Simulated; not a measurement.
**AcSe (zincblende): response to moved atoms and strain**

Computed with an electronic-structure code (DFT PBEsol, scalar-relativistic, plane waves, PAW, unless a step's input says otherwise).

### 1 The starting structure

The structure is cubic, space group F-43m (No. 216). The conventional cell has a = 6.927 Å, b = 6.927 Å, c = 6.927 Å, α = 90.00°, β = 90.00°, γ = 90.00°. Ac (site symmetry -43m) has 4 Se at 3.00 Å as nearest neighbours. Se (site symmetry -43m) has 4 Ac at 3.00 Å as nearest neighbours.

Coordinates:

```
Ac Se
1.0
     0.00000    3.46346    3.46346
     3.46346    0.00000    3.46346
     3.46346    3.46346    0.00000
Ac Se
1 1
Direct
  0.00000 0.00000 0.00000
  0.25000 0.25000 0.25000
```

This cell comes from an earlier session at PBEsol: 41.546 Å³/atom at 0.05 GPa, on a 8×8×8 mesh.

The changes: atom 2 (Se) moved 0.05 Å along y; strain e5 = -0.01, atoms carried along.

### 2 Atom 2 (Se) moved 0.05 Å along y

input.yaml

```yaml
crystal:
  lattice:
    - [0.0, 3.4634573788, 3.4634573788]
    - [3.4634573788, 0.0, 3.4634573788]
    - [3.4634573788, 3.4634573788, 0.0]
  atoms:
    - { symbol: Ac, position: [0.0, 0.0, 0.0] }
    - { symbol: Se, position: [0.2572182208, 0.2427817792, 0.2572182208] }
basis:
  ecutwfc: 600
  ecutrho_ratio: 5
kpoints:
  mp_grid: { grid: [8, 8, 8] }
hamiltonian:
  xc: pbesol
scf:
  occupations: { method: gaussian, width: 0.05 }
output:
  forces: true
  stress: true
  eigenvalues: true
```

Q: Estimate wall time and peak memory on 4 threads of an x86-64 CPU, shared host.

About 11 s, with a peak of 0.72 GiB.
